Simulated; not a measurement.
**ScCoSn: from a guess to a relaxed structure**

Aim: relax a trial structure of ScCoSn and see where it ends.

Method: DFT PBE, scalar-relativistic, plane waves, PAW.

### 1 The starting structure

It takes space group P3m1 (No. 156, trigonal). The conventional cell has a = 4.222 Å, b = 4.222 Å, c = 3.829 Å, α = 90.00°, β = 90.00°, γ = 120.00°. Sc (site symmetry 3m) is surrounded by 3 Sn at 2.44 Å and 3 Co at 2.73 Å. Co (site symmetry 3m) has 3 Sc at 2.73 Å and 3 Sn at 2.74 Å as nearest neighbours. Around Sn (site symmetry 3m) lie 3 Sc at 2.44 Å and 3 Co at 2.74 Å.

Structure file:

```xyz
3
Lattice="4.2224 0.0000 0.0000 -2.1112 3.6567 0.0000 0.0000 0.0000 3.8291" Properties=species:S:1:pos:R:3 pbc="T T T"
Sc    0.0000    2.4378    1.9933
Co    0.0000    0.0000    0.7571
Sn    2.1112    1.2189    2.0178
```

Recipe of the guess: random cell by space group and Wyckoff sites (P3m1, No. 156). Its size is a rough estimate.

### 2 The guess as it stands, on a coarse mesh

File input.yaml:

```yaml
crystal:
  lattice:
    - [4.22239548, 0.0, 0.0]
    - [-2.11119774, 3.65670175, 0.0]
    - [0.0, 0.0, 3.82909921]
  atoms:
    - { symbol: Sc, position: [0.33333333, 0.66666667, 0.52055501] }
    - { symbol: Co, position: [0.0, 0.0, 0.19772977], spin: 3.0 }
    - { symbol: Sn, position: [0.66666667, 0.33333333, 0.52695842] }
basis:
  ecutwfc: 420
kpoints:
  mp_grid: { grid: [6, 6, 4] }
hamiltonian:
  xc: pbe
scf:
  occupations: { method: gaussian, width: 0.1 }
  lower_state_search: "off"
output:
  forces: true
  stress: true
  eigenvalues: true
  populations: true
magnetization:
  spin_polarized: true
```

Command:

```sh
$ dft run input.yaml --threads 4 --pin off --max-ram 8192MiB --backend cpu --events-out ev --progress --plain --runs-dir out
```

The program printed (excerpt; [...] marks lines left out):

```text
Warning: RAYON_NUM_THREADS=4 ignored (pool sized by the plan → 4); use --threads N
[...]
Pseudopotentials: kind: paw
Pseudopotential: Sc, paw, valence charge 11, recommended cutoff 420 eV (normal), Sc.paw
Pseudopotential: Co, paw, valence charge 17, recommended cutoff 420 eV (normal), Co.paw
Pseudopotential: Sn, paw, valence charge 14, recommended cutoff 420 eV (normal), Sn.paw
Functional definition: PBE
[...]
Crystal: 3 atoms, lattice volume = 59.121 Å³
Basis set: ecut = 420 eV, 1171 PW (Γ), exchange–correlation on 60×60×54 points (8 copies of the dense FFT grid, shifted against one another)
Bands: 27, of which v1, the nominal top of the filled ones, is band 21 counted from 1 (20 counted from 0)
Symmetry: 6 space group operations
Space group: P3m1 (ITA 156), of the structure as read, at distance tolerance 3.9e-5 Å
Magnetic group: BNS 156.49 (UNI 1279), of the structure as read, at distance tolerance 3.9e-5 Å
k-points: 24 of 144 (time reversal used)
[...]
Starting moments: Σ|m| = 3 μB on 1 of 3 sites
[...]
SCF iter   1: F=—  HF=-13283.937822 eV  |F-HF|=—  |Δ(HF+E_count)|=         —  Δρ=1.65e-1 (↑3.99e-2 ↓1.65e-1)  dr2=1.12e1  dr2_m=5.36e0  M=1.168 μB ∫|m|=1.392 μB  β_m=0.30  ethr=3.10e-3  ⟨swp⟩=5.7  Hψ=5006  notcnv=0
[...]
spin=Collinear: Kerker preconditioning applied to the charge; magnetization (m = ρ↑ − ρ↓) channel mixes plain (no charge-response kernel on spin).
[...]
spin-set hold released at iteration 5 (the charge has settled, or the pull on large starting moments outlasts its swing): the magnetisation degrees of freedom join the quasi-Newton model from the next iteration; the mixer history was flushed
[...]
SCF iter  17: F=-13283.288407 eV  HF=-13283.288407 eV  |F-HF|=7.55e-10  |Δ(HF+E_count)|=   2.00e-9  Δρ=3.63e-6 (↑1.41e-6 ↓3.63e-6)  dr2=4.80e-9  dr2_m=2.58e-9  M=1.237 μB ∫|m|=1.686 μB  ethr=2.38e-10  ⟨swp⟩=9.4  Hψ=4796  notcnv=0
[...]
SCF converged after 17 iterations
Magnetization: 1.2370 μB (21.6185 up, 20.3815 down)
Absolute magnetization: 1.6869 μB (∫|ρ↑−ρ↓|, with the PAW one-centre terms)
Spin contamination: 0.1682 ħ² per cell (⟨S²⟩ above its minimum at these occupations)
Per-site moments (μB) at R_I (Å): [(-0.06750254250221062, 1.005643844152936), (1.377665996813514, 1.1274834352621859), (0.012113668587696516, 1.005643844152936)]
Free energy (F): -13283.288407 eV
[...]
E sigma→0 (E₀):  -13283.280324 eV
Entropy (-TS):   -0.016166 eV (-5.389 meV/atom)
Fermi energy:    12.022599 eV
[...]
--- Forces (eV/Å), atoms counted from 1 ---
  atom   1  Sc    -0.00000000    -0.00000000     0.25753923
  atom   2  Co     0.00000000     0.00000000    -0.02137103
  atom   3  Sn    -0.00000000     0.00000000    -0.23617122
[...]
--- Stress (GPa, compression-positive) ---
       34.455985       0.000000       0.000000
        0.000000      34.455985       0.000000
        0.000000      -0.000000     -11.021091
  P = ⅓ Tr σ = 19.2970 GPa (192.970 kbar)
--- Band table (eV; the first three rows and the last of 48) ---
[... band rows left out ...]
[...]
--- Löwdin populations: 3 sites ---
  site symbol       q [e]    m [muB]
     0     Sc     10.7422    -0.1660
     1     Co     16.5712     1.3940
     2     Sn     14.4344     0.0396
  spilling = 0.006003 (of n_electrons = 42.000000)
```

Wall time 4 s (4 threads of Arm Neoverse V2, shared host); peak memory 0.43 GiB.

Site by site:

```csv
atom,moment in the atom's sphere (μB),Löwdin electrons
Sc1,-0.07,10.74
Co2,1.38,16.57
Sn3,0.01,14.43
```

The Löwdin counts miss 0.25 of the 42 electrons, which the atomic orbitals do not span, so they are no charges.

The probe gives pressure 19.3 GPa, largest force 0.26 eV/Å, gap on this mesh none (metal). A cheap, loose relaxation comes first.

### 3 Rough relaxation on the coarse mesh

Changes to input.yaml since step 2:

```diff
@@ -25 +25,6 @@
   spin_polarized: true
+relax:
+  adjacent_minimum: "off"
+  f_tol: 0.04
+  max_steps: 70
+  cell: { stress_tol: 0.4 }
```

Command:

```sh
$ dft run input.yaml --threads 4 --pin off --max-ram 8192MiB --backend cpu --events-out ev --progress --plain --runs-dir out
```

The program printed:

```text
Warning: RAYON_NUM_THREADS=4 ignored (pool sized by the plan → 4); use --threads N
Engine: dft, aarch64-unknown-linux-gnu
[... 5 set-up lines as earlier in the session ...]
  parameter kappa = 0.804
  parameter beta = 0.06672455060314922
  exchange = pbe_x(kappa = kappa, mu = beta*pi^2/3)
  correlation = pbe_c(beta = beta)
Crystal: 3 atoms, lattice volume = 59.121 Å³
Basis set: ecut = 420 eV, 1171 PW (Γ), exchange–correlation on 60×60×54 points (8 copies of the dense FFT grid, shifted against one another)
Bands: 27, of which v1, the nominal top of the filled ones, is band 21 counted from 1 (20 counted from 0)
[... 2 set-up lines as earlier in the session ...]
Magnetic group: BNS 156.49 (UNI 1279), of the structure as read, at distance tolerance 3.9e-5 Å
k-points: 24 of 144 (time reversal used)
Non-local potential: Sc, projectors of the file, l = 0: 3, l = 1: 2, l = 2: 3, l = 3: 1
Non-local potential: Co, projectors of the file, l = 0: 3, l = 1: 2, l = 2: 3, l = 3: 1
Non-local potential: Sn, projectors of the file, l = 0: 2, l = 1: 2, l = 2: 2, l = 3: 2
PAW form: soft (Blöchl's): semilocal exchange-correlation on the pseudo side does not see the compensation charge
PAW one-centre angular grid: Sc, 590 points (default); XC on 64 Gauss nodes
PAW one-centre angular grid: Co, 590 points (default); XC on 64 Gauss nodes
PAW one-centre angular grid: Sn, 590 points (default); XC on 64 Gauss nodes
Initial density: superposition of atomic densities (chi_scale 0.1, normalization cell)
Starting moments: Σ|m| = 3 μB on 1 of 3 sites
Initial wavefunctions: pseudopotential atomic-orbital guess
Functional: x = pbe(κ = 0.804, μ = 0.2195149727645171), c = pbe(β = 0.06672455060314922)
SCF iter   1: F=—  HF=-13283.937822 eV  |F-HF|=—  |Δ(HF+E_count)|=         —  Δρ=1.65e-1 (↑3.99e-2 ↓1.65e-1)  dr2=1.12e1  dr2_m=5.36e0  M=1.168 μB ∫|m|=1.392 μB  β_m=0.30  ethr=3.10e-3  ⟨swp⟩=5.7  Hψ=5006  notcnv=0
preconditioner: auto → Kerker (q_TF=auto, 2.577 Å⁻¹)  [metal: Δε(μ)=0.049 eV  Ē_g=11.980 eV  σ=0.100 eV  W_gap=0.27  n_scr=20 (ndim 8)  ℏωp=24.6 eV  f_vac=0.000  D(μ)=2.68/eV (n_scr^D=20)]
spin=Collinear: Kerker preconditioning applied to the charge; magnetization (m = ρ↑ − ρ↓) channel mixes plain (no charge-response kernel on spin).
SCF iter   2: F=—  HF=-13284.263607 eV  |F-HF|=—  |Δ(HF+E_count)|=   3.26e-1  Δρ=1.11e-1 (↑1.11e-1 ↓9.35e-2)  dr2=2.00e1  dr2_m=1.73e-1  M=2.295 μB ∫|m|=3.191 μB  β_m=0.30  ethr=3.10e-3  ⟨swp⟩=2.8  Hψ=3035  notcnv=0  defer=53
SCF iter   3: F=—  HF=-13283.243834 eV  |F-HF|=—  |Δ(HF+E_count)|=    1.02e0  Δρ=6.77e-2 (↑5.71e-2 ↓6.77e-2)  dr2=1.07e0  dr2_m=1.99e0  M=1.642 μB ∫|m|=2.160 μB  β_m=0.30  ethr=3.10e-3  ⟨swp⟩=2.1  Hψ=2220  notcnv=0  defer=49
SCF iter   4: F=—  HF=-13282.979625 eV  |F-HF|=—  |Δ(HF+E_count)|=   2.64e-1  Δρ=6.76e-2 (↑5.16e-2 ↓6.76e-2)  dr2=1.89e-1  dr2_m=1.91e0  M=1.596 μB ∫|m|=2.213 μB  β_m=0.30  ethr=2.56e-3  ⟨swp⟩=2.1  Hψ=2004  notcnv=0  defer=59
SCF iter   5: F=—  HF=-13283.089273 eV  |F-HF|=—  |Δ(HF+E_count)|=   1.10e-1  Δρ=4.85e-2 (↑4.19e-2 ↓4.85e-2)  dr2=5.31e-2  dr2_m=1.10e0  M=1.538 μB ∫|m|=2.171 μB  β_m=0.30  ethr=4.51e-4  ⟨swp⟩=2.1  Hψ=1765  notcnv=0  defer=54
Mixer restart at iter 5: flushing history
spin-set hold released at iteration 5 (the charge has settled, or the pull on large starting moments outlasts its swing): the magnetisation degrees of freedom join the quasi-Newton model from the next iteration; the mixer history was flushed
SCF iter   6: F=—  HF=-13283.160169 eV  |F-HF|=—  |Δ(HF+E_count)|=   7.09e-2  Δρ=3.55e-2 (↑3.55e-2 ↓3.21e-2)  dr2=1.66e-2  dr2_m=6.15e-1  M=1.516 μB ∫|m|=2.149 μB  β_m=0.65  ethr=1.27e-4  ⟨swp⟩=2.0  Hψ=1788  notcnv=0  defer=54
SCF iter   7: F=—  HF=-13283.662773 eV  |F-HF|=—  |Δ(HF+E_count)|=   5.03e-1  Δρ=1.02e-1 (↑1.79e-2 ↓1.02e-1)  dr2=7.05e0  dr2_m=1.01e0  M=0.949 μB ∫|m|=1.322 μB  β_m=0.25  ethr=3.96e-5  ⟨swp⟩=2.7  Hψ=2684  notcnv=0  defer=54  recentre
SCF iter   8: F=—  HF=-13283.265075 eV  |F-HF|=—  |Δ(HF+E_count)|=   3.98e-1  Δρ=1.62e-2 (↑1.62e-2 ↓1.26e-2)  dr2=7.58e-3  dr2_m=1.11e-1  M=1.362 μB ∫|m|=1.940 μB  β_m=0.52  ethr=3.96e-5  ⟨swp⟩=2.4  Hψ=2953  notcnv=0  defer=58
SCF iter   9: F=—  HF=-13283.286712 eV  |F-HF|=—  |Δ(HF+E_count)|=   2.16e-2  Δρ=4.67e-3 (↑1.64e-3 ↓4.67e-3)  dr2=1.38e-2  dr2_m=4.34e-3  M=1.223 μB ∫|m|=1.717 μB  β_m=0.72  ethr=1.80e-5  ⟨swp⟩=2.0  Hψ=2198  notcnv=0  defer=58
SCF iter  10: F=—  HF=-13283.288420 eV  |F-HF|=—  |Δ(HF+E_count)|=   1.71e-3  Δρ=3.84e-3 (↑7.85e-4 ↓3.84e-3)  dr2=9.55e-3  dr2_m=1.59e-3  M=1.244 μB ∫|m|=1.706 μB  β_m=0.82  ethr=1.80e-5  ⟨swp⟩=2.0  Hψ=1777  notcnv=0  defer=56
SCF iter  11: F=—  HF=-13283.288492 eV  |F-HF|=—  |Δ(HF+E_count)|=   7.29e-5  Δρ=2.49e-3 (↑8.07e-4 ↓2.49e-3)  dr2=4.72e-3  dr2_m=4.27e-4  M=1.244 μB ∫|m|=1.699 μB  β_m=0.76  ethr=1.80e-5  ⟨swp⟩=1.0  Hψ=1257  notcnv=0  defer=56
SCF iter  12: F=—  HF=-13283.288324 eV  |F-HF|=—  |Δ(HF+E_count)|=   1.68e-4  Δρ=5.31e-4 (↑2.21e-4 ↓5.31e-4)  dr2=2.69e-4  dr2_m=2.32e-5  M=1.234 μB ∫|m|=1.681 μB  β_m=0.88  ethr=1.12e-5  ⟨swp⟩=1.5  Hψ=1279  notcnv=0  defer=56
SCF iter  13: F=—  HF=-13283.288371 eV  |F-HF|=—  |Δ(HF+E_count)|=   4.69e-5  Δρ=2.41e-4 (↑9.36e-5 ↓2.41e-4)  dr2=3.03e-5  dr2_m=5.96e-6  M=1.236 μB ∫|m|=1.684 μB  β_m=0.94  ethr=6.41e-7  ⟨swp⟩=1.4  Hψ=1270  notcnv=0  defer=56
SCF iter  14: F=—  HF=-13283.288416 eV  |F-HF|=—  |Δ(HF+E_count)|=   4.46e-5  Δρ=4.23e-4 (↑1.68e-4 ↓4.23e-4)  dr2=1.86e-4  dr2_m=9.33e-6  M=1.240 μB ∫|m|=1.690 μB  β_m=0.94  ethr=7.21e-8  ⟨swp⟩=2.0  Hψ=2285  notcnv=0  defer=56
SCF iter  15: F=—  HF=-13283.288408 eV  |F-HF|=—  |Δ(HF+E_count)|=   8.13e-6  Δρ=6.99e-5 (↑3.89e-5 ↓6.99e-5)  dr2=6.69e-6  dr2_m=1.43e-7  M=1.238 μB ∫|m|=1.687 μB  β_m=0.84  ethr=7.21e-8  ⟨swp⟩=1.9  Hψ=1370  notcnv=0  defer=56
SCF iter  16: F=—  HF=-13283.288407 eV  |F-HF|=—  |Δ(HF+E_count)|=   2.51e-7  Δρ=1.90e-5 (↑5.49e-6 ↓1.90e-5)  dr2=2.25e-7  dr2_m=4.91e-8  M=1.237 μB ∫|m|=1.686 μB  β_m=0.84  ethr=1.59e-8  ⟨swp⟩=1.1  Hψ=1247  notcnv=0  defer=56
SCF iter  17: F=-13283.288407 eV  HF=-13283.288407 eV  |F-HF|=7.84e-10  |Δ(HF+E_count)|=   1.91e-9  Δρ=3.63e-6 (↑1.41e-6 ↓3.63e-6)  dr2=4.82e-9  dr2_m=2.57e-9  M=1.237 μB ∫|m|=1.686 μB  ethr=2.38e-10  ⟨swp⟩=9.4  Hψ=4798  notcnv=0
SCF 1 converged in 17 iterations: F = -13283.288407 eV  dr2 = 4.82e-9
relax step   1: F+E_penalty+E_count = -13283.28840729 eV  Δ(F+E_penalty+E_count) = +0.000e0 eV  max|allowed force component| = 2.575e-1 eV/Å  Δτ_max = 0.0000 Å  P = +19.297 GPa  Ω = 59.121 Å³  (17 SCF iters, dr2 threshold 1.00e-7 eV, accepted)
[... from here on, the SCF cycles and remarks between the steps are left out ...]
relax step   2: F+E_penalty+E_count = -13284.33334217 eV  Δ(F+E_penalty+E_count) = -1.045e0 eV  max|allowed force component| = 5.305e-1 eV/Å  Δτ_max = 0.0278 Å  P = +7.657 GPa  Ω = 63.369 Å³  energy of the carried Pulay correction = -1.911e-3 eV  (14 SCF iters, dr2 threshold 3.00e-7 eV, accepted)
relax step   3: F+E_penalty+E_count = -13284.92301692 eV  Δ(F+E_penalty+E_count) = -5.897e-1 eV  max|allowed force component| = 9.418e-1 eV/Å  Δτ_max = 0.0806 Å  P = +2.443 GPa  Ω = 64.069 Å³  energy of the carried Pulay correction = -2.214e-3 eV  (12 SCF iters, dr2 threshold 3.00e-7 eV, accepted)
relax step   4: F+E_penalty+E_count = -13285.47841805 eV  Δ(F+E_penalty+E_count) = -5.554e-1 eV  max|allowed force component| = 1.522e0 eV/Å  Δτ_max = 0.1952 Å  P = -2.281 GPa  Ω = 63.905 Å³  energy of the carried Pulay correction = -2.143e-3 eV  (12 SCF iters, dr2 threshold 3.00e-7 eV, accepted)
relax step   5: F+E_penalty+E_count = -13285.93773616 eV  Δ(F+E_penalty+E_count) = -4.593e-1 eV  max|allowed force component| = 1.590e0 eV/Å  Δτ_max = 0.1909 Å  P = -5.232 GPa  Ω = 63.073 Å³  energy of the carried Pulay correction = -1.783e-3 eV  (14 SCF iters, dr2 threshold 3.00e-7 eV, accepted)
relax step   6: F+E_penalty+E_count = -13286.41389880 eV  Δ(F+E_penalty+E_count) = -4.762e-1 eV  max|allowed force component| = 1.413e0 eV/Å  Δτ_max = 0.1997 Å  P = -7.409 GPa  Ω = 61.256 Å³  energy of the carried Pulay correction = -9.774e-4 eV  (17 SCF iters, dr2 threshold 3.00e-7 eV, accepted)
relax step   7: F+E_penalty+E_count = -13286.87162542 eV  Δ(F+E_penalty+E_count) = -4.577e-1 eV  max|allowed force component| = 8.481e-1 eV/Å  Δτ_max = 0.1959 Å  P = -6.266 GPa  Ω = 58.255 Å³  energy of the carried Pulay correction = +4.071e-4 eV  (15 SCF iters, dr2 threshold 3.00e-7 eV, accepted)
relax step   8: F+E_penalty+E_count = -13287.16626989 eV  Δ(F+E_penalty+E_count) = -2.946e-1 eV  max|allowed force component| = 2.066e-1 eV/Å  Δτ_max = 0.1454 Å  P = -0.868 GPa  Ω = 55.972 Å³  energy of the carried Pulay correction = +1.508e-3 eV  (13 SCF iters, dr2 threshold 3.00e-7 eV, accepted)
relax step   9: F+E_penalty+E_count = -13287.17761907 eV  Δ(F+E_penalty+E_count) = -1.135e-2 eV  max|allowed force component| = 2.969e-3 eV/Å  Δτ_max = 0.0317 Å  P = -0.302 GPa  Ω = 55.338 Å³  energy of the carried Pulay correction = +1.822e-3 eV  (10 SCF iters, dr2 threshold 3.00e-7 eV, accepted)
relax step  10: F+E_penalty+E_count = -13287.17867896 eV  Δ(F+E_penalty+E_count) = -1.060e-3 eV  max|allowed force component| = 4.869e-4 eV/Å  Δτ_max = 0.0005 Å  P = -0.010 GPa  Ω = 55.018 Å³  energy of the carried Pulay correction = +1.981e-3 eV  (10 SCF iters, dr2 threshold 3.00e-7 eV, accepted)
relax step  11: F+E_penalty+E_count = -13287.17856716 eV  Δ(F+E_penalty+E_count) = +1.118e-4 eV  max|allowed force component| = 4.874e-4 eV/Å  Δτ_max = 0.0000 Å  P = -0.000 GPa  Ω = 55.018 Å³  stress off target by 5.72e-2 GPa  SCF on the basis re-selected at this cell (its energy is not comparable with the rows above)  (8 SCF iters)
basis re-selected at this cell: Δ(F+E_penalty+E_count) = +1.118e-4 eV, ΔP = +0.010 GPa vs the last step (what re-selecting the basis moved, of the pressure what is left beyond the Pulay correction that the steps carried, after the strain that the cell walked since its last selection, with what the two solves' SCF thresholds leave and, on support functions, any second-order correction that the steps lacked; it is no measure of the basis error at this ecutwfc). The dense FFT grid was sized anew with the basis: this SCF ran on 30×30×24 points, the steps before it on 30×30×27, so part of this shift can come from that change (see relax.cell in the input reference). This SCF's stress stands 5.72e-2 GPa from its target on what of the cell is left free (relax.cell.stress_tol is 4.00e-1 GPa) and its largest allowed force component is 4.87e-4 eV/Å (relax.f_tol is 4.00e-2 eV/Å): within both
SCF converged after 8 iterations
Magnetization: 0.4540 μB (21.2270 up, 20.7730 down)
Absolute magnetization: 0.7353 μB (∫|ρ↑−ρ↓|, with the PAW one-centre terms)
Spin contamination: 0.0572 ħ² per cell (⟨S²⟩ above its minimum at these occupations)
Per-site moments (μB) at R_I (Å): [(-0.06536561888850811, 1.2472006276793872), (0.5865612147485879, 1.0461855725680647), (-0.0041840735799417205, 1.0461855725680647)]
Free energy (F): -13287.178567 eV
Harris-Foulkes:  -13287.178567 eV  (|F-HF|=0.00e0)
Internal energy: -13287.164236 eV  (E = F + TS)
E sigma→0 (E₀):  -13287.171402 eV
Entropy (-TS):   -0.014331 eV (-4.777 meV/atom)
Fermi energy:    13.256295 eV
--- Per-component energies (eV) ---
  E_band       = -493.775527
  E_kinetic    = 904.988206
  E_local      = -5085.141156  (includes V_loc(G=0)·N_el)
  E_nonlocal   = 508.901073
  E_hartree    = 2289.117828
  E_xc         = -646.270852
  E_vxc        = -431.217163  (∫ρ·V_xc dr)
  E_paw        = -6612.454635  (= ΣΔE_a)
  E_vpaw       = -969.541768  (= ΣTr[D̂ρ^β])
  E_aug_tail   = 0.000071  (compensation charges beyond the density's cutoff)
  E_ewald      = -4646.304772
  E_smearing   = -0.014331  (= −TS)
  E_closure    = 0.000000  (closes the sum)
  Σ components = -13287.178567   (vs F -13287.178567, Δ=0.00e0)
--- Forces (eV/Å), atoms counted from 1 ---
  atom   1  Sc    -0.00000000     0.00000000    -0.00032161
  atom   2  Co     0.00000000    -0.00000000    -0.00016574
  atom   3  Sn     0.00000000     0.00000000     0.00048738
  max |Σ_I F_I| component: 1.93e-8 eV/Å
--- Stress (GPa, compression-positive) ---
        0.028429       0.000000      -0.000000
        0.000000       0.028429      -0.000000
       -0.000000      -0.000000      -0.057241
  P = ⅓ Tr σ = -0.0001 GPa (-0.001 kbar)
--- Band table (eV; the first three rows and the last of 48) ---
  k-point 0 ↑: bands = ["-81.3156", "-44.7854", "-44.5334", "-44.5334", "-36.2352", "-14.8733", "-14.8733", "-14.7672", "-7.8574", "-7.6712", "-7.6712", "-7.5987", "-7.5987", "3.4082", "10.5308", "10.5308", "11.1413", "12.3658", "12.3658", "13.0652", "13.0652", "13.4633", "15.9242", "15.9242", "16.0689", "17.2353", "17.5165"]
[... 3 lines left out ...]
--- Relaxed structure (10 steps of the walk, 10 accepted, 1 SCFs on fresh bases) ---
  F+E_penalty+E_count = -13287.17856716 eV   max|allowed force component| = 4.874e-4 eV/Å   (the final SCF, on the basis selected at the relaxed cell)
  cell:  # Å, volume = 55.0182 Å³
    - [4.392840149851326, -8.349831204078086e-34, -3.120528248011362e-17]
    - [-2.196420074925663, 3.8043111645354877, 1.560264124005681e-17]
    - [-2.829865725904812e-17, 1.5144167438041437e-33, 3.2921931919628964]
  atoms:
    - { symbol: Sc, position: [0.3333333333333333, 0.6666666666666666, 0.7484175402908438] }
    - { symbol: Co, position: [3.4036061491936387e-18, 8.544001035940713e-34, 0.24843848647667172] }
    - { symbol: Sn, position: [0.6666666666666666, 0.3333333333333333, 0.24838717323248466] }
--- Löwdin populations: 3 sites ---
  site symbol       q [e]    m [muB]
     0     Sc     10.4813    -0.1015
     1     Co     16.6785     0.5852
     2     Sn     14.5136    -0.0053
  spilling = 0.007777 (of n_electrons = 42.000000)
```

Run time: 34 s. Hardware: 4 threads of Arm Neoverse V2, shared host; peak memory 0.46 GiB.

Step by step:

| step | E - E(step 1) (eV/cell) | largest force component (eV/Å) | pressure (GPa) | volume (Å³) |
| --- | --- | --- | --- | --- |
| 1 | 0.0000 | 0.2575 | 19.30 | 59.12 |
| 2 | -1.0449 | 0.5305 | 7.66 | 63.37 |
| 3 | -1.6346 | 0.9418 | 2.44 | 64.07 |
| 4 | -2.1900 | 1.5219 | -2.28 | 63.90 |
| 5 | -2.6493 | 1.5903 | -5.23 | 63.07 |
| 6 | -3.1255 | 1.4134 | -7.41 | 61.26 |
| 7 | -3.5832 | 0.8481 | -6.27 | 58.25 |
| 8 | -3.8779 | 0.2066 | -0.87 | 55.97 |
| 9 | -3.8892 | 0.0030 | -0.30 | 55.34 |
| 10 | -3.8903 | 0.0005 | -0.01 | 55.02 |
| 11 | -3.8902 | 0.0005 | 0.00 | 55.02 |

Step 1 is the start. Step 11 repeats the geometry before it on a plane-wave basis chosen anew for that cell, so its energy need not be comparable with the rows above.

|  | before | after | change |
| --- | --- | --- | --- |
| a (Å) | 4.222 | 4.393 | +4.0 % |
| b (Å) | 4.222 | 4.393 | +4.0 % |
| c (Å) | 3.829 | 3.292 | -14.0 % |
| volume (Å³/atom) | 19.71 | 18.34 | -6.9 % |
| shortest distance (Å) | 2.438 | 2.536 | +4.0 % |
| space group (0.01 Å) | P3m1 | P-6m2 | changed |

By site:

```csv
atom,moment in the atom's sphere (μB),Löwdin electrons
Sc1,-0.07,10.48
Co2,0.59,16.68
Sn3,0.00,14.51
```

The Löwdin counts miss 0.33 of the 42 electrons, which the atomic orbitals do not span, so they are no charges.

(Part 1 of 2 ends here.)
